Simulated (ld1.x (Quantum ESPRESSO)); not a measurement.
# A PAW potential for zinc, from input to tests, part 2 of 2

Task: generate the file, and judge it by its errors in other configurations, its logarithmic derivatives, its ghosts and its cutoff.

ld1.x (Quantum ESPRESSO) 7.5; PBE, scalar-relativistic. Step numbers count through all parts.

## 3. Transferability test

Zn.test.in reads:

```
 &input
   title='Zn', zed=30., rel=1, dft='PBE', iswitch=2,
   config='[Ar] 3d10 4s2 4p0'
 /
 &test
   file_pseudo='Zn.UPF', nconf=8,
   configts(1)='3d10 4s2 4p0',
   configts(2)='3d10 4s1 4p0',
   configts(3)='3d10 4s0 4p0',
   configts(4)='3d9 4s0 4p0',
   configts(5)='3d9 4s2 4p0',
   configts(6)='3d8 4s0 4p0',
   configts(7)='3d10 4s1.5 4p0',
   configts(8)='3d9 4s2 4p1'
 /
```

Launch:

```sh
$ ld1.x < Zn.test.in > Zn.test.out
```

Zn.test.out, the pseudopotential blocks:

```text
     ---------------------- Testing the pseudopotential ----------------------

     Zn
     scalar relativistic calculation

     atomic number is 30.00   valence charge is 12.00
     dft =SLA  PW   PBX  PBC   lsd =0 sic =0 latt =0  beta=0.20 tr2=1.0E-14
     mesh =1201 r(mesh) =  99.36527 xmin = -7.00 dx = 0.01250

     n l     nl             e AE (Ry)        e PS (Ry)    De AE-PS (Ry)
     3 2     3D   1(10.00)       -0.74529       -0.74531        0.00002
     1 0     4S   1( 2.00)       -0.43941       -0.43941        0.00000
     2 1     4P   1( 0.00)       -0.08200       -0.08200        0.00000

     eps = 1.1E-17  iter =  6

     Etot =   -3592.040867 Ry,   -1796.020433 Ha,  -48872.205716 eV
     Etotps =  -243.755257 Ry,    -121.877629 Ha,   -3316.459230 eV

     Ekin =     226.464199 Ry,     113.232100 Ha,    3081.202396 eV
     Encl =    -450.136293 Ry,    -225.068146 Ha,   -6124.416262 eV
     Ehrt =     122.942984 Ry,      61.471492 Ha,    1672.724511 eV
     Ecxc =    -143.026148 Ry,     -71.513074 Ha,   -1945.969875 eV
     (Ecc =     -53.285869 Ry,     -26.642935 Ha,    -724.991183 eV)

     ---------------------- End of pseudopotential test ----------------------

     ---------------------- Testing the pseudopotential ----------------------

     Zn
     scalar relativistic calculation

     atomic number is 30.00   valence charge is 12.00
     dft =SLA  PW   PBX  PBC   lsd =0 sic =0 latt =0  beta=0.20 tr2=1.0E-14
     mesh =1201 r(mesh) =  99.36527 xmin = -7.00 dx = 0.01250

     n l     nl             e AE (Ry)        e PS (Ry)    De AE-PS (Ry)
     3 2     3D   1(10.00)       -1.45234       -1.45258        0.00024
     1 0     4S   1( 1.00)       -1.02881       -1.02730       -0.00151
     2 1     4P   1( 0.00)       -0.57164       -0.57037       -0.00127

     eps = 2.6E-15  iter = 15

     Etot =   -3591.314101 Ry,   -1795.657050 Ha,  -48862.317563 eV
     Etotps =  -243.028994 Ry,    -121.514497 Ha,   -3306.577911 eV
     dEtot_ae =       0.726766 Ry
     dEtot_ps =       0.726264 Ry,   Delta E=       0.000502 Ry

     Ekin =     225.707650 Ry,     112.853825 Ha,    3070.909025 eV
     Encl =    -440.984730 Ry,    -220.492365 Ha,   -5999.902904 eV
     Ehrt =     114.857184 Ry,      57.428592 Ha,    1562.711599 eV
     Ecxc =    -142.609099 Ry,     -71.304549 Ha,   -1940.295631 eV
     (Ecc =     -53.285869 Ry,     -26.642935 Ha,    -724.991183 eV)

     ---------------------- End of pseudopotential test ----------------------

     ---------------------- Testing the pseudopotential ----------------------

     Zn
     scalar relativistic calculation

     atomic number is 30.00   valence charge is 12.00
     dft =SLA  PW   PBX  PBC   lsd =0 sic =0 latt =0  beta=0.20 tr2=1.0E-14
     mesh =1201 r(mesh) =  99.36527 xmin = -7.00 dx = 0.01250

     n l     nl             e AE (Ry)        e PS (Ry)    De AE-PS (Ry)
     3 2     3D   1(10.00)       -2.26787       -2.26839        0.00052
     1 0     4S   1( 0.00)       -1.69262       -1.68527       -0.00735  !
     2 1     4P   1( 0.00)       -1.15083       -1.14406       -0.00677  !

     eps = 9.7E-16  iter = 10

     Etot =   -3589.958585 Ry,   -1794.979293 Ha,  -48843.874834 eV
     Etotps =  -241.677238 Ry,    -120.838619 Ha,   -3288.186339 eV
     dEtot_ae =       2.082281 Ry
     dEtot_ps =       2.078019 Ry,   Delta E=       0.004262 Ry

     Ekin =     224.028973 Ry,     112.014487 Ha,    3048.069458 eV
     Encl =    -429.793339 Ry,    -214.896669 Ha,   -5847.636275 eV
     Ehrt =     106.243805 Ry,      53.121902 Ha,    1445.520602 eV
     Ecxc =    -142.156677 Ry,     -71.078339 Ha,   -1934.140124 eV
     (Ecc =     -53.285869 Ry,     -26.642935 Ha,    -724.991183 eV)

     ---------------------- End of pseudopotential test ----------------------

     ---------------------- Testing the pseudopotential ----------------------

     Zn
     scalar relativistic calculation

     atomic number is 30.00   valence charge is 12.00
     dft =SLA  PW   PBX  PBC   lsd =0 sic =0 latt =0  beta=0.20 tr2=1.0E-14
     mesh =1201 r(mesh) =  99.36527 xmin = -7.00 dx = 0.01250

     n l     nl             e AE (Ry)        e PS (Ry)    De AE-PS (Ry)
     3 2     3D   1( 9.00)       -3.72772       -3.76124        0.03352  !
     1 0     4S   1( 0.00)       -2.61361       -2.61210       -0.00151
     2 1     4P   1( 0.00)       -1.95828       -1.95822       -0.00005

     eps = 7.3E-18  iter =  9

     Etot =   -3586.979404 Ry,   -1793.489702 Ha,  -48803.341013 eV
     Etotps =  -238.683326 Ry,    -119.341663 Ha,   -3247.452081 eV
     dEtot_ae =       5.061462 Ry
     dEtot_ps =       5.071932 Ry,   Delta E=      -0.010470 Ry

     Ekin =     218.327628 Ry,     109.163814 Ha,    2970.498712 eV
     Encl =    -408.161503 Ry,    -204.080751 Ha,   -5553.320153 eV
     Ehrt =      91.803406 Ry,      45.901703 Ha,    1249.048973 eV
     Ecxc =    -140.652857 Ry,     -70.326429 Ha,   -1913.679612 eV
     (Ecc =     -53.285869 Ry,     -26.642935 Ha,    -724.991183 eV)

     ---------------------- End of pseudopotential test ----------------------

     ---------------------- Testing the pseudopotential ----------------------

     Zn
     scalar relativistic calculation

     atomic number is 30.00   valence charge is 12.00
     dft =SLA  PW   PBX  PBC   lsd =0 sic =0 latt =0  beta=0.20 tr2=1.0E-14
     mesh =1201 r(mesh) =  99.36527 xmin = -7.00 dx = 0.01250

     n l     nl             e AE (Ry)        e PS (Ry)    De AE-PS (Ry)
     3 2     3D   1( 9.00)       -1.93404       -1.95226        0.01823  !
     1 0     4S   1( 2.00)       -1.16804       -1.17006        0.00202
     2 1     4P   1( 0.00)       -0.65977       -0.66430        0.00454

     eps = 9.4E-15  iter = 17

     Etot =   -3590.725187 Ry,   -1795.362593 Ha,  -48854.304978 eV
     Etotps =  -242.432135 Ry,    -121.216067 Ha,   -3298.457227 eV
     dEtot_ae =       1.315680 Ry
     dEtot_ps =       1.323123 Ry,   Delta E=      -0.007443 Ry

     Ekin =     223.261296 Ry,     111.630648 Ha,    3037.624684 eV
     Encl =    -433.694413 Ry,    -216.847207 Ha,   -5900.713099 eV
     Ehrt =     109.799154 Ry,      54.899577 Ha,    1493.893590 eV
     Ecxc =    -141.798171 Ry,     -70.899086 Ha,   -1929.262401 eV
     (Ecc =     -53.285869 Ry,     -26.642935 Ha,    -724.991183 eV)

     ---------------------- End of pseudopotential test ----------------------

     ---------------------- Testing the pseudopotential ----------------------

     Zn
     scalar relativistic calculation

     atomic number is 30.00   valence charge is 12.00
     dft =SLA  PW   PBX  PBC   lsd =0 sic =0 latt =0  beta=0.20 tr2=1.0E-14
     mesh =1201 r(mesh) =  99.36527 xmin = -7.00 dx = 0.01250

     n l     nl             e AE (Ry)        e PS (Ry)    De AE-PS (Ry)
     3 2     3D   1( 8.00)       -5.39104       -5.49140        0.10035  !
     1 0     4S   1( 0.00)       -3.64200       -3.66018        0.01818  !
     2 1     4P   1( 0.00)       -2.88474       -3.00892        0.12418  !

     eps = 2.0E-17  iter =  9

     Etot =   -3582.436132 Ry,   -1791.218066 Ha,  -48741.526649 eV
     Etotps =  -234.075717 Ry,    -117.037858 Ha,   -3184.762369 eV
     dEtot_ae =       9.604734 Ry
     dEtot_ps =       9.679541 Ry,   Delta E=      -0.074807 Ry

     Ekin =     209.397909 Ry,     104.698955 Ha,    2849.003694 eV
     Encl =    -381.499584 Ry,    -190.749792 Ha,   -5190.566262 eV
     Ehrt =      76.814708 Ry,      38.407354 Ha,    1045.117341 eV
     Ecxc =    -138.788750 Ry,     -69.394375 Ha,   -1888.317142 eV
     (Ecc =     -53.285869 Ry,     -26.642935 Ha,    -724.991183 eV)

     ---------------------- End of pseudopotential test ----------------------

     ---------------------- Testing the pseudopotential ----------------------

     Zn
     scalar relativistic calculation

     atomic number is 30.00   valence charge is 12.00
     dft =SLA  PW   PBX  PBC   lsd =0 sic =0 latt =0  beta=0.20 tr2=1.0E-14
     mesh =1201 r(mesh) =  99.36527 xmin = -7.00 dx = 0.01250

     n l     nl             e AE (Ry)        e PS (Ry)    De AE-PS (Ry)
     3 2     3D   1(10.00)       -1.08333       -1.08347        0.00013
     1 0     4S   1( 1.50)       -0.72323       -0.72278       -0.00045
     2 1     4P   1( 0.00)       -0.31180       -0.31146       -0.00034

     eps = 4.5E-16  iter = 11

     Etot =   -3591.751244 Ry,   -1795.875622 Ha,  -48868.265197 eV
     Etotps =  -243.465709 Ry,    -121.732854 Ha,   -3312.519716 eV
     dEtot_ae =       0.289623 Ry
     dEtot_ps =       0.289549 Ry,   Delta E=       0.000074 Ry

     Ekin =     226.183101 Ry,     113.091550 Ha,    3077.377861 eV
     Encl =    -445.823018 Ry,    -222.911509 Ha,   -6065.731171 eV
     Ehrt =     118.998620 Ry,      59.499310 Ha,    1619.058701 eV
     Ecxc =    -142.824411 Ry,     -71.412206 Ha,   -1943.225107 eV
     (Ecc =     -53.285869 Ry,     -26.642935 Ha,    -724.991183 eV)

     ---------------------- End of pseudopotential test ----------------------

     ---------------------- Testing the pseudopotential ----------------------

     Zn
     scalar relativistic calculation

     atomic number is 30.00   valence charge is 12.00
     dft =SLA  PW   PBX  PBC   lsd =0 sic =0 latt =0  beta=0.20 tr2=1.0E-14
     mesh =1201 r(mesh) =  99.36527 xmin = -7.00 dx = 0.01250

     n l     nl             e AE (Ry)        e PS (Ry)    De AE-PS (Ry)
     3 2     3D   1( 9.00)       -1.33743       -1.34512        0.00769  !
     1 0     4S   1( 2.00)       -0.63629       -0.63657        0.00028
     2 1     4P   1( 1.00)       -0.19071       -0.19257        0.00186

     eps = 8.6E-15  iter = 25

     Etot =   -3591.140966 Ry,   -1795.570483 Ha,  -48859.961944 eV
     Etotps =  -242.851237 Ry,    -121.425619 Ha,   -3304.159412 eV
     dEtot_ae =       0.899901 Ry
     dEtot_ps =       0.904020 Ry,   Delta E=      -0.004119 Ry

     Ekin =     224.220590 Ry,     112.110295 Ha,    3050.676537 eV
     Encl =    -441.560855 Ry,    -220.780427 Ha,   -6007.741487 eV
     Ehrt =     116.672338 Ry,      58.336169 Ha,    1587.408027 eV
     Ecxc =    -142.183310 Ry,     -71.091655 Ha,   -1934.502488 eV
     (Ecc =     -53.285869 Ry,     -26.642935 Ha,    -724.991183 eV)

     ---------------------- End of pseudopotential test ----------------------
```

Excitation and ionisation energies from 3d10 4s2 4p0, with the error of the potential. The frozen-core shift comes from a second all-electron run, not shown, with the core orbitals held at their reference shape; it is that run's ΔE less the relaxed one.

| valence configuration | charge | ΔE all-electron (eV) | error AE − PS (meV) | frozen-core shift (meV) |
| --- | --- | --- | --- | --- |
| 3d10 4s1 4p0 | +1 | 9.888 | +6.8 | +2.5 |
| 3d10 4s0 4p0 | +2 | 28.331 | +58 | +9.7 |
| 3d9 4s0 4p0 | +3 | 68.865 | -142 | +161 |
| 3d9 4s2 4p0 | +1 | 17.901 | -101 | +116 |
| 3d8 4s0 4p0 | +4 | 130.679 | -1018 | +962 |
| 3d10 4s1.5 4p0 | +0.5 | 3.941 | +1.0 | +0.8 |
| 3d9 4s2 4p1 | 0 | 12.244 | -56 | +119 |

## 4. Scattering by logarithmic derivatives

Taken from the files of the generation run. The phase is arctan(r·u′/u) with u = r·R, unwrapped, with energies in Ry. A pole is an energy at which the radial function vanishes at the test radius. The pseudo phase is shifted by a multiple of π to meet the all-electron one at the reference energy. Levels narrower than the energy grid can be missing from the poles. The last column is the largest difference on the grid between −1 and +1 Ry.

```tsv
channel	radius (bohr)	reference (Ry)	poles AE	poles PS	window around the reference with phases within 0.05 rad (Ry)	largest difference near zero (rad)
s	2.84	-0.44	0.53	0.53	the whole range	0.000
p	2.84	-0.08	1.48	1.48, 3.33	below 2.9	0.000
d	2.84	-0.75	-0.70, 3.23	-0.70, 3.23	the whole range	0.000
```

Phases (rad) along the scan:

```tsv
E (Ry)	p AE	p PS	s AE	s PS
-3.00	1.354	1.354	1.337	1.337
-2.52	1.331	1.331	1.305	1.305
-2.04	1.299	1.298	1.257	1.257
-1.56	1.250	1.250	1.168	1.168
-1.08	1.164	1.164	0.940	0.940
-0.60	0.972	0.972	-0.137	-0.137
-0.12	0.285	0.285	-1.277	-1.277
0.36	-1.005	-1.005	-1.526	-1.526
0.84	-1.396	-1.396	-1.637	-1.637
1.32	-1.540	-1.540	-1.718	-1.719
1.80	-1.625	-1.625	-1.808	-1.809
2.28	-1.696	-1.698	-1.948	-1.950
2.76	-1.777	-1.794	-2.270	-2.281
3.24	-1.901	-3.863	-3.269	-3.313
3.72	-2.185	-5.055	-4.147	-4.169
4.20	-3.144	-5.509	-4.419	-4.432
4.68	-4.130	-6.748	-4.536	-4.545
```

## 5. Cutoff and ghost test in a Bessel basis

A separate test, outside the generator: the pseudo-atom's Hamiltonian at the reference potential is diagonalised in spherical Bessel functions j_l(qr) that vanish at 20 bohr, with q² up to the cutoff.

All-electron valence levels (Ry): 4s -0.4394, 4p -0.0820, 3d -0.7453. The lowest levels of each channel (Ry) by cutoff; the last column sums, over occupied levels, occupation times the distance from the level at 400 Ry. A positive value at high cutoff is not a bound level.

```tsv
cutoff (Ry)	s #1	s #2	p #1	d #1	f #1	Σ f·Δε (mRy)
8	-0.4394	0.0048	-0.0818	0.0655	0.1145	8108.4
18	-6.7390	-0.4394	-0.0820	0.0651	0.1145	8104.8
30	-17.2784	-0.4394	-0.0820	0.0640	0.1145	8093.7
50	-22.6958	-0.4394	-0.0820	-0.4205	0.1145	3248.4
80	-23.4101	-0.4394	-0.0820	-0.7292	0.1145	161.7
120	-23.4690	-0.4394	-0.0820	-0.7440	0.1145	12.8
140	-23.4711	-0.4394	-0.0820	-0.7447	0.1145	6.1
180	-23.4715	-0.4394	-0.0820	-0.7452	0.1145	1.3
230	-23.4715	-0.4394	-0.0820	-0.7453	0.1145	0.6
300	-23.4715	-0.4394	-0.0820	-0.7453	0.1145	0.2
400	-23.4715	-0.4394	-0.0820	-0.7453	0.1145	0.0
```

The sum stays within 10 mRy from 140 Ry and within 1 mRy from 230 Ry. The sum leaves out empty levels, which can need more. Ghost test: ghost state, bound below the all-electron valence or empty levels of the same l: s at -319.3 eV.

## 6. What came out

This closing draws on all 2 parts.

| quantity | value |
| --- | --- |
| cutoffs for 10 and 1 mRy, occupied levels | 140 Ry and 230 Ry |
| bound ghosts | s at -319.35 eV |
| largest test error (AE − PS) | -1018 meV, for 3d8 4s0 4p0 |
| largest phase difference near zero energy, channels read | 0.000 rad |
| lowest eigenvalue of the overlap (Bessel basis) | 0.123 (s) |

**Reading.** It has a bound ghost (s), a state that the atom doesn't have, and that rules the file out. The worst unpolarised test, 3d8 4s0 4p0, is off by 1018 meV on 130.7 eV; by total energies transferability rates as poor. That test lies far up in energy; among those under 40 eV, nearer to bonding, the largest error is 101 meV. Freezing the core accounts for most of it. It counts as very hard, with 140 Ry needed at the looser tolerance. The slowest occupied level is 3d: taken alone it needs 140 Ry to come within 1 mRy, against 6 Ry or less for 4s. Near zero energy the phases of the channels with partial waves agree within 0.001 rad. All of this concerns the isolated atom, not yet a solid.

Cost: the run behind this took 2.4 s (wall time) on one thread of Arm Neoverse V2. The machine was shared with other jobs.
